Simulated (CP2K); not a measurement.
**SbH2Cl (SMILES [H][Sb]([H])[Cl]): PM3**

Aim: the vertical electron affinity of SbH2Cl at PM3, from 2 runs. 

The calculation is run with CP2K 2026.2.

1 further run of the same task is left out (set aside as unsound or not needed).

## (1) The structure to begin with

SbH2Cl has 4 atoms, charge 0, and is taken as a singlet. SMILES: `[H][Sb]([H])[Cl]`. Geometry: a GFN2-xTB relaxation, a rough one for these elements and not checked as a minimum.

Bond lengths: Sb1–Cl4 2.339 Å, Sb1–H2 1.703 Å, Sb1–H3 1.703 Å. Angles: H2–Sb1–Cl4 92.2°, H3–Sb1–Cl4 92.3°, H2–Sb1–H3 87.7°.

## (2) A single-point energy at PM3

The input, job.inp:

```
&FORCE_EVAL
 METHOD QUICKSTEP
 &DFT
  &QS
   METHOD PM3
   EPS_DEFAULT 1.0E-10
   &SE
    &COULOMB
     CUTOFF [angstrom] 50
     RC_RANGE [angstrom] 0
    &END COULOMB
    &EXCHANGE
     CUTOFF [angstrom] 50
     RC_RANGE [angstrom] 0
    &END EXCHANGE
   &END SE
  &END QS
  &POISSON
   PERIODIC NONE
   POISSON_SOLVER ANALYTIC
  &END POISSON
  &SCF
   SCF_GUESS ATOMIC
   EPS_SCF 1.0E-07
   MAX_SCF 150
   ADDED_MOS 8
   &DIAGONALIZATION
    ALGORITHM STANDARD
   &END DIAGONALIZATION
   &MIXING
    METHOD DIRECT_P_MIXING
    ALPHA 0.4
   &END MIXING
  &END SCF
  &PRINT
   &MOMENTS
    PERIODIC F
    REFERENCE COM
    MAX_MOMENT 1
   &END MOMENTS
   &MO ON
    ENERGIES T
    OCCUPATION_NUMBERS T
    NDIGITS 6
    &EACH
     QS_SCF 0
    &END EACH
    ADD_LAST NUMERIC
   &END MO
   &HIRSHFELD OFF
   &END HIRSHFELD
  &END PRINT
 &END DFT
 &SUBSYS
  &CELL
   ABC 10.4 10.9 9.3
   PERIODIC NONE
  &END CELL
  &COORD
   UNIT bohr
   Sb     0.1093962     0.2150697     1.5385772
   H      2.7433343     0.2285435    -0.3096883
   H     -1.0772006     2.5291717    -0.3557787
   Cl    -1.7755300    -2.9727849    -0.8731102
  &END COORD
  &TOPOLOGY
   &CENTER_COORDINATES
   &END CENTER_COORDINATES
  &END TOPOLOGY
 &END SUBSYS
&END FORCE_EVAL

&GLOBAL
 PROJECT_NAME job
 RUN_TYPE ENERGY
 PRINT_LEVEL MEDIUM
&END GLOBAL
```

The run is started by

```console
OMP_NUM_THREADS=1 cp2k.psmp -i job.inp -o job.out
```

The log of the run:

```text
CP2K| version string:                                       CP2K version 2026.2
[...]
 GLOBAL| Method name                                                        CP2K
[...]
 GLOBAL| Run type                                                         ENERGY
[...]
 *** WARNING in qs_environment.F:2210 :: More added MOs requested than     ***
 *** available. The full set of unoccupied MOs will be used. Use           ***
 *** 'ADDED_MOS -1' to always use all available MOs and to get rid of this ***
[...]
                             - Atoms:                                          4
[...]
                             - Spherical basis functions:                     10
[...]
 Number of electrons:                                                         14
[...]
     1 P_Mix/Diag. 0.40E+00    0.0     0.80163826       -16.0626007369 -1.61E+01
[...]
    20 DIIS/Diag.  0.23E-07    0.0     0.00000009       -18.3080493563 -7.11E-15
  *** SCF run converged in    20 steps ***
  Core-core repulsion energy [eV]:                            334.13256516203239
  Core Hamiltonian energy [eV]:                              -716.34899290220096
  Two-electron integral energy [eV]:                         -231.94186191837318
  Electronic energy [eV]:                                    -832.31992386138745
  Total energy [eV]:                                         -498.18735869935517
  Atomic reference energy [eV]:                               498.79632821323486
  Heat of formation [kcal/mol]:                                14.04317171562916
[...]
 SE_DIPOLE| Moment [Debye]         -1.60491824      -2.70673000      -1.66754250
 SE_DIPOLE| Derivative [a.u.]       0.00000000       0.00000000       0.00000000
 ENERGY| Total FORCE_EVAL ( QS ) energy [hartree]            -18.308049356310931
[...]
```

It took 0.96 s on 1 thread of Intel Xeon 6975P-C (Granite Rapids), shared host; peak memory 0.18 GiB.

## (3) The doublet anion, same level

The input, molecule.inp:

```
&GLOBAL
    PROJECT molecule
    RUN_TYPE ENERGY
    PRINT_LEVEL MEDIUM
&END GLOBAL

&FORCE_EVAL
    METHOD QUICKSTEP
    &DFT
        CHARGE -1
        MULTIPLICITY 2
        SPIN_POLARIZED T
        &QS
            METHOD PM3
            EPS_DEFAULT 1.0E-10
            &SE
                &COULOMB
                    CUTOFF [angstrom] 50
                    RC_RANGE [angstrom] 0
                &END COULOMB
                &EXCHANGE
                    CUTOFF [angstrom] 50
                    RC_RANGE [angstrom] 0
                &END EXCHANGE
            &END SE
        &END QS
        &POISSON
            PERIODIC NONE
            POISSON_SOLVER ANALYTIC
        &END POISSON
        &SCF
            SCF_GUESS ATOMIC
            EPS_SCF 1.0E-07
            MAX_SCF 150
            ADDED_MOS 2
            &DIAGONALIZATION
                ALGORITHM STANDARD
            &END DIAGONALIZATION
            &MIXING
                METHOD DIRECT_P_MIXING
                ALPHA 0.4
            &END MIXING
        &END SCF
        # extra output
        &PRINT
            &MOMENTS
                PERIODIC F
                REFERENCE COM
                MAX_MOMENT 1
            &END MOMENTS
            &MO ON
                ENERGIES T
                OCCUPATION_NUMBERS T
                NDIGITS 6
                &EACH
                    QS_SCF 0
                &END EACH
                ADD_LAST NUMERIC
            &END MO
            &HIRSHFELD OFF
            &END HIRSHFELD
        &END PRINT
    &END DFT
    &SUBSYS
        &CELL
            ABC [angstrom] 10.4 10.9 9.3
            PERIODIC NONE
        &END CELL
        &COORD
            UNIT bohr
            Sb     0.1093962     0.2150697     1.5385772
            H      2.7433343     0.2285435    -0.3096883
            H     -1.0772006     2.5291717    -0.3557787
            Cl    -1.7755300    -2.9727849    -0.8731102
        &END COORD
        &TOPOLOGY
            &CENTER_COORDINATES
            &END CENTER_COORDINATES
        &END TOPOLOGY
    &END SUBSYS
&END FORCE_EVAL
```

The run is started by

```console
OMP_NUM_THREADS=1 cp2k.psmp -i molecule.inp > molecule.out 2>&1
```

The log of the run:

```text
CP2K| version string:                                       CP2K version 2026.2
[...]
 GLOBAL| Method name                                                        CP2K
[...]
 GLOBAL| Run type                                                         ENERGY
[...]
                             - Atoms:                                          4
[...]
                             - Spherical basis functions:                     10
[...]
 Number of electrons:                                                          8
[...]
     1 P_Mix/Diag. 0.40E+00    0.0     0.41302092       -16.5042442202 -1.65E+01
[...]
    61 DIIS/Diag.  0.90E-07    0.0     0.00000010       -18.3546811756 -8.88E-14
  *** SCF run converged in    61 steps ***
  Core-core repulsion energy [eV]:                            334.13256516203239
  Core Hamiltonian energy [eV]:                              -749.78270887119947
  Two-electron integral energy [eV]:                         -167.61226265016123
  Electronic energy [eV]:                                    -833.58884019628010
  Total energy [eV]:                                         -499.45627503424765
  Atomic reference energy [eV]:                               498.79632821323486
  Heat of formation [kcal/mol]:                               -15.21873643825263
[...]
 SE_DIPOLE| Moment [Debye]         -1.87791397      -3.17079803      -2.22560926
 SE_DIPOLE| Derivative [a.u.]       0.00000000       0.00000000       0.00000000
 ENERGY| Total FORCE_EVAL ( QS ) energy [hartree]            -18.354681175610587
[...]
```

Wall time 1.1 s (1 thread of Intel Xeon 6975P-C (Granite Rapids), shared host); peak memory 0.18 GiB.

## (4) Outcome

Level: PM3.

| quantity | value |
| --- | --- |
| singlet SbH2Cl: total energy | -18.30805 Eh |
| singlet SbH2Cl: dipole moment | 3.56 D |
| singlet SbH2Cl: HOMO energy | -10.52 eV |
| singlet SbH2Cl: LUMO energy | -1.23 eV |
| singlet SbH2Cl: HOMO–LUMO gap | 9.29 eV |
| singlet SbH2Cl: heat of formation | 14.0 kcal/mol |
| doublet anion: total energy | -18.35468 Eh |
| doublet anion: HOMO energy (highest over α and β) | -1.31 eV |
| doublet anion: LUMO energy (lowest over α and β) | 5.34 eV |
| doublet anion: heat of formation | -15.2 kcal/mol |
| vertical electron affinity (to the doublet anion) | 1.269 eV |

**Reading.** At fixed nuclei the extra electron is bound by 1.27 eV (122 kJ/mol). A minimal valence basis can't be trusted even for the sign of an electron affinity.
